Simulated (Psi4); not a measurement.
# CH3FSb (SMILES [CH3][Sb][F]): U-r2SCAN/def2-SVP (core potential)

What is the vertical ionisation energy of CH3FSb at U-r2SCAN/def2-SVP (core potential)? 

Program for the calculation: Psi4 1.11.

1 further run of the same task is left out (it didn't finish).

## (1) The molecule

CH3FSb: 6 atoms, total charge 0, spin state doublet. As SMILES, `[CH3][Sb][F]`. Geometry: relaxed at PBE0-D4/def2-TZVP.

Bond lengths: C1–Sb2 2.143 Å, Sb2–F3 1.927 Å, C1–H4 1.092 Å, C1–H5 1.091 Å, C1–H6 1.091 Å. Angles: C1–Sb2–F3 93.2°, Sb2–C1–H4 109.6°, Sb2–C1–H5 109.5°, Sb2–C1–H6 109.5°, H4–C1–H5 109.4°, H4–C1–H6 109.4°, H5–C1–H6 109.4°.

## (2) A single-point energy at U-r2SCAN/def2-SVP (core potential)

ch3fsb.in reads:

```
memory 1600 mb

molecule {
  0 2
  C
  Sb 1 R2
  F 2 R3 1 A3
  H 1 R4 2 A4 3 D4
  H 1 R5 4 A5 2 D5
  H 1 R6 5 A6 4 D6

  R2 = 2.143473
  R3 = 1.927232
  A3 = 93.17154
  R4 = 1.09194
  A4 = 109.60999
  D4 = 179.80685
  R5 = 1.090621
  A5 = 109.44094
  D5 = 120.04447
  R6 = 1.090758
  A6 = 109.40934
  D6 = -119.89661
  units angstrom
  symmetry c1
}

set {
  reference            uks
  puream               true
  e_convergence        1e-09
  d_convergence        1e-08
  scf_type             pk
  dft_radial_points    99
  dft_spherical_points 590
  maxiter              200
}

e, wfn = energy('r2scan/def2-SVP', return_wfn=True)
oeprop(wfn, 'WIBERG_LOWDIN_INDICES', 'MULLIKEN_CHARGES', 'QUADRUPOLE', title='R2SCAN')
print_variables()
```

The run is started by

```bash
$ psi4 -i ch3fsb.in -o ch3fsb.out -n 1
```

ch3fsb.out:

```text
[...]
    !!!  WARNING: ECP capability is in beta. Please check occupations closely.  !!!
[...]
  Running in c1 symmetry.
[...]
  Nuclear repulsion =  127.929902268979205
[...]
  Multiplicity = 2
[...]
  Nalpha       = 21
  Nbeta        = 20
[...]
    Number of basis functions: 69
[...]
   @UKS iter   1:  -379.55295485861609   -1.72011e+00   1.23206e-02 DIIS/ADIIS
[...]
   @UKS iter  14:  -379.91433427617011   -9.66338e-13   1.94054e-09 DIIS
[...]
   @S^2 Observed:                7.545989084E-01
[...]
  @UKS Final Energy:  -379.91433427617011
   => Energetics <=
    Nuclear Repulsion Energy =            127.9299022689792054
    One-Electron Energy =                -867.4924392972055784
    Two-Electron Energy =                 396.1038800081881845
    DFT Exchange-Correlation Energy =     -36.4556772561318567
    Empirical Dispersion Energy =           0.0000000000000000
    VV10 Nonlocal Energy =                  0.0000000000000000
    Total Energy =                       -379.9143342761701092
[...]
 Multipole Moments:
 ------------------------------------------------------------------------------------
     Multipole            Electronic (a.u.)      Nuclear  (a.u.)        Total (a.u.)
 ------------------------------------------------------------------------------------
 L = 1.  Multiply by 2.5417464519 to convert [e a0] to [Debye]
 Dipole X            :          0.0001884           -0.0001372            0.0000512
 Dipole Y            :         15.3582802          -14.4457497            0.9125304
 Dipole Z            :         20.7177013          -21.0655099           -0.3478086
 Magnitude           :                                                    0.9765668
 L = 2.  Multiply by 1.3450342976 to convert [e a0^2] to [Debye ang]
 Quadrupole XX       :        -32.9303844            5.6598757          -27.2705087
 Quadrupole XY       :          0.0004048           -0.0002214            0.0001834
[...]
  Mulliken Charges: (a.u.)
   Center  Symbol    Alpha    Beta     Spin     Total
       1     C     3.14738  3.20332 -0.05594 -0.35070
       2    SB    11.71969 10.74380  0.97589  0.53651
       3     F     4.74296  4.69469  0.04826 -0.43765
       4     H     0.46505  0.46380  0.00125  0.07115
       5     H     0.46243  0.44721  0.01522  0.09036
       6     H     0.46249  0.44717  0.01533  0.09034
   Total alpha = 21.00000, Total beta = 20.00000, Total charge =  0.00000
  Wiberg Bond Indices using Orthogonal Lowdin Orbitals:
[...]
```

Wall time 73 s (1 thread of AMD EPYC 7R43 (Zen 3), shared host); peak memory 0.94 GiB.

## (3) The singlet cation at the same level

job.json reads:

```json
{
 "schema_name": "qcschema_input",
 "schema_version": 1,
 "molecule": {
  "schema_name": "qcschema_molecule",
  "schema_version": 2,
  "symbols": ["C", "Sb", "F", "H", "H", "H"],
  "geometry": [-0.65743572, 0.58808277, -0.80710203, -0.29007296, -2.40618827, 1.89596222, 3.18494441, -1.59511782, 2.6240737, -2.5660591, 0.58279154, -1.59133837, 0.70883627, 0.31350556, -2.32549697, -0.30065543, 2.39579478, 0.11678507],
  "molecular_charge": 1,
  "molecular_multiplicity": 1,
  "fix_symmetry": "c1"
 },
 "driver": "energy",
 "model": {
  "method": "r2scan",
  "basis": "def2-SVP"
 },
 "keywords": {
  "reference": "rks",
  "puream": true,
  "e_convergence": 1e-09,
  "d_convergence": 1e-08,
  "scf_type": "pk",
  "dft_radial_points": 99,
  "dft_spherical_points": 590,
  "scf_properties": ["MAYER_INDICES", "MULLIKEN_CHARGES", "LOWDIN_CHARGES"]
 }
}
```

The run is started by

```bash
$ psi4 --qcschema job.json -n 1 --memory 1600MB
```

stdout:

```text
[...]
    !!!  WARNING: ECP capability is in beta. Please check occupations closely.  !!!
[...]
  Running in c1 symmetry.
[...]
  Nuclear repulsion =  127.929920836910583
[...]
  Multiplicity = 1
[...]
  Nalpha       = 20
  Nbeta        = 20
[...]
    Number of basis functions: 69
[...]
   @RKS iter   1:  -379.29876008948293   -1.43596e+00   1.14428e-02 DIIS/ADIIS
[...]
   @RKS iter  12:  -379.61674796176624   -1.93268e-12   5.41604e-09 DIIS
[...]
    Orbital Energies [Eh]
    ---------------------
    Doubly Occupied:
       1A    -24.698278     2A    -10.270624     3A     -5.970208
       4A     -4.204755     5A     -4.195806     6A     -4.185211
       7A     -1.566783     8A     -1.562084     9A     -1.553807
      10A     -1.549951    11A     -1.546304    12A     -1.297594
      13A     -0.889919    14A     -0.754887    15A     -0.611073
      16A     -0.602127    17A     -0.590821    18A     -0.577868
      19A     -0.570885    20A     -0.493809
[...]
  @RKS Final Energy:  -379.61674796176624
   => Energetics <=
    Nuclear Repulsion Energy =            127.9299208369105827
    One-Electron Energy =                -856.6999562171498610
    Two-Electron Energy =                 385.2850387853266056
    DFT Exchange-Correlation Energy =     -36.1317513668535497
    Empirical Dispersion Energy =           0.0000000000000000
    VV10 Nonlocal Energy =                  0.0000000000000000
    Total Energy =                       -379.6167479617662366
[...]
 Multipole Moments:
 ------------------------------------------------------------------------------------
     Multipole            Electronic (a.u.)      Nuclear  (a.u.)        Total (a.u.)
 ------------------------------------------------------------------------------------
 L = 1.  Multiply by 2.5417464519 to convert [e a0] to [Debye]
 Dipole X            :        -12.9820734           11.8217236           -1.1603498
 Dipole Y            :        -19.2117017           19.3857292            0.1740275
 Dipole Z            :         11.0772188          -11.6993854           -0.6221665
 Magnitude           :                                                    1.3280769
[...]
  Mulliken Charges: (a.u.)
   Center  Symbol    Alpha    Beta     Spin     Total
       1     C     3.19857  3.19857  0.00000 -0.39714
       2    SB    10.88720 10.88720  0.00000  1.22559
       3     F     4.65820  4.65820  0.00000 -0.31640
       4     H     0.42561  0.42561  0.00000  0.14878
       5     H     0.41523  0.41523  0.00000  0.16955
       6     H     0.41519  0.41519  0.00000  0.16962
   Total alpha = 20.00000, Total beta = 20.00000, Total charge =  1.00000
  Lowdin Charges: (a.u.)
   Center  Symbol    Alpha    Beta     Spin     Total
[...]
```

The result, in JSON:

```text
{
 "driver": "energy",
 "model": {
  "method": "r2scan",
  "basis": "def2-SVP"
 },
 "success": true,
 "return_result": -379.61674796176624,
 "properties": {
  "calcinfo_nbasis": 69,
  "calcinfo_nmo": 69,
  "calcinfo_nalpha": 20,
  "calcinfo_nbeta": 20,
  "calcinfo_natom": 6,
  "nuclear_repulsion_energy": 127.92992083691058,
  "return_energy": -379.61674796176624,
  "scf_one_electron_energy": -856.6999562171499,
  "scf_two_electron_energy": 385.2850387853266,
  "scf_xc_energy": -36.13175136685355,
  "scf_dipole_moment": [-1.1603497711681996, 0.1740275009673553, -0.6221665368794476],
  "scf_total_energy": -379.61674796176624,
  "scf_iterations": 12
 }
}
```

It took 48 s on 1 thread of AMD EPYC 7R43 (Zen 3), shared host; peak memory 0.93 GiB.

## (4) What came out

At U-r2SCAN/def2-SVP (core potential):

| quantity | value |
| --- | --- |
| doublet CH3FSb: total energy | -379.91433 Eh |
| doublet CH3FSb: dipole moment | 2.48 D |
| doublet CH3FSb: HOMO energy (highest over α and β) | -4.95 eV |
| doublet CH3FSb: LUMO energy (lowest over α and β) | -3.08 eV |
| doublet CH3FSb: ⟨S²⟩ | 0.755 |
| singlet cation: total energy | -379.61675 Eh |
| singlet cation: HOMO energy | -13.44 eV |
| singlet cation: LUMO energy | -11.06 eV |
| singlet cation: HOMO–LUMO gap | 2.37 eV |
| vertical ionisation energy (to the singlet cation) | 8.098 eV |

The vertical ionisation energy comes to 8.10 eV (187 kcal/mol). Only the singlet of the ionised species was computed; a triplet could lie lower. Mulliken charges (doublet CH3FSb) run from -0.44 on F3 to +0.54 on Sb2. Mulliken charges (singlet cation) run from -0.40 on C1 to +1.23 on Sb2.
